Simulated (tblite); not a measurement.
# C6H13ClOSi: the cost of one run

The runs use tblite 0.8.0 and PySCF 2.14.0, with density-fitted response routines of our own; the level of theory stands in each step. All values are computed, except where a source is named. Atoms count from 0, in the outputs and in this text.

## (1) The molecule as given

22 atoms, charge 0, multiplicity 1; geometry from: force field or distance geometry start.

Bonds of the start (Å): C0–C1 1.55, C1–C2 1.53, C2–C3 1.54, C3–O4 1.44, O4–Si5 1.66, Si5–C6 1.87, C6–Cl7 1.79, C6–C8 1.54, C8–C1 1.56, C0–H9 1.09, C0–H10 1.09, C0–H11 1.09, C1–H12 1.08, C2–H13 1.09, C2–H14 1.10, C3–H15 1.09, C3–H16 1.09, Si5–H17 1.49, Si5–H18 1.48, C6–H19 1.10, C8–H20 1.09, C8–H21 1.10.

## (2) Optimising the geometry with GFN2-xTB

What the job is given:

```
{"job": {"kind": "relax", "xc": "GFN2-xTB", "basis": "xTB"}, "charge": 0, "multiplicity": 1}
C      2.515000     0.214400    -0.462500
C      0.970800     0.083000    -0.521500
C      0.360900     1.432500    -0.122800
C     -1.160400     1.545100    -0.343300
O     -1.873000     1.053500     0.803700
Si    -2.249600    -0.563500     0.896200
C     -0.874100    -1.645900     0.251000
Cl    -1.236200    -2.096700    -1.438100
C      0.565700    -1.115800     0.387600
H      2.843700     1.021900    -1.115800
H      2.990300    -0.707900    -0.794900
H      2.848000     0.435500     0.555700
H      0.711400    -0.135900    -1.544700
H      0.605600     1.671700     0.913300
H      0.814600     2.217600    -0.749300
H     -1.421400     2.601300    -0.405500
H     -1.484700     1.074300    -1.270000
H     -2.468000    -0.878900     2.333400
H     -3.532200    -0.801800     0.204900
H     -0.923600    -2.589000     0.818500
H      1.229900    -1.946500     0.166100
H      0.757000    -0.849300     1.437000
```

The run is started by

```bash
> OMP_NUM_THREADS=1 python probes_run.py task.json out
```

The driver reads the jobs from task.json and runs them one after another.

Q: Estimate the wall time and peak memory of this first job on 1 thread of Arm Neoverse N1, shared host.

About 1.2 s, with a peak of 0.18 GiB.
